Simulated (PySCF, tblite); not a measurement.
**C7H7FSe: geometry, infrared bands and NMR shifts**

Aim: predict the infrared bands and NMR shifts of C7H7FSe (`FC1=C/C[Se]\C=C/C=C\1`).

Programs: tblite 0.8.0 and PySCF 2.14.0, with density-fitted response routines of our own. Each step states its level of theory. These are calculated values for one molecule in the gas phase, unless marked as measured. Atoms are numbered from 0 throughout.

### Step 1. The starting structure

16 atoms, charge 0, multiplicity 1; geometry from: force field or distance geometry start.

Bonds of the start (Å): F0–C1 1.37, C1–C2 1.34, C2–C3 1.45, C3–Se4 1.94, Se4–C5 1.89, C5–C6 1.32, C6–C7 1.44, C7–C8 1.32, C8–C1 1.45, C2–H9 1.09, C3–H10 1.13, C3–H11 1.11, C5–H12 1.09, C6–H13 1.09, C7–H14 1.09, C8–H15 1.11.

### Step 2. Relaxing the molecule with GFN2-xTB

Job settings and geometry (Å):

```
{"job": {"kind": "relax", "xc": "GFN2-xTB", "basis": "xTB"}, "charge": 0, "multiplicity": 1}
F      0.508400     2.839200    -0.713300
C      0.312400     1.590300    -0.189300
C      1.470200     0.929400    -0.086300
C      2.033600    -0.335500     0.328500
Se     1.277200    -1.868400    -0.592700
C     -0.600000    -2.011600    -0.397200
C     -1.588400    -1.189500    -0.114600
C     -1.826300     0.195700     0.193700
C     -1.062400     1.268300     0.157200
H      2.255100     1.587400    -0.469500
H      2.020000    -0.487600     1.449400
H      3.111500    -0.342000     0.084500
H     -0.949200    -3.035800    -0.541200
H     -2.518200    -1.751800    -0.106100
H     -2.842500     0.438000     0.513700
H     -1.608900     2.182800     0.472000
```

On the command line:

```sh
$ OMP_NUM_THREADS=1 python probes_run.py task.json out
```

The driver reads the jobs from task.json and runs them one after another.

**Question.** This job is followed by: GFN2-xTB harmonic vibrations, gas phase; GIAO PBE0/pcSseg-1 NMR shielding, non-relativistic, gas phase. What will the session give for the following? strongest single infrared mode (GFN2-xTB); zero-point energy (GFN2-xTB); 13C shifts against TMS (PBE0/pcSseg-1); 1H shifts against TMS (PBE0/pcSseg-1, means over atoms taken as alike); 19F shifts against CFCl3 (PBE0/pcSseg-1); 77Se shifts against Me2Se (PBE0/pcSseg-1).

As calculated:

| quantity | value |
| --- | --- |
| strongest single infrared mode (GFN2-xTB) | 1114 cm⁻¹, 143 km/mol |
| zero-point energy (GFN2-xTB) | 72.4 kcal/mol |
| 13C shifts against TMS (PBE0/pcSseg-1) | 174.3, 147.0, 136.9, 130.5, 129.1, 125.6, 34.4 ppm |
| 1H shifts against TMS (PBE0/pcSseg-1, means over atoms taken as alike) | 6.71, 6.41, 6.34, 5.99, 5.52, 4.27 ppm |
| 19F shifts against CFCl3 (PBE0/pcSseg-1) | -88.8 ppm |
| 77Se shifts against Me2Se (PBE0/pcSseg-1) | 445 ppm |

In words: Over 88 steps the energy fell by 0.708 eV; of the close pairs, C3–Se4 changed most, 1.942 to 1.994 Å. All 42 modes are real, so the xTB geometry is a minimum. The strongest single mode, at 1114 cm⁻¹, has its largest shares on C1, C2, F0 and C3 (the list is cut at 4 atoms). GFN2-xTB is a fitted tight-binding method: band positions and strengths are rough. Its intensities can rank the bands wrongly. At PBE0/pcSseg-1: The largest span, 2427 ppm, is at Se4, where the paramagnetic term is -1684 ppm. Spin-orbit coupling is left out, which matters for shieldings and couplings at and beside the heavy atoms.

Wall-clock with 16 atoms in the input: PBE0/pcSseg-1 NMR shielding in PySCF, 39 s, on one thread of Arm Neoverse V2. The hosts were shared with other jobs, which can slow a run.
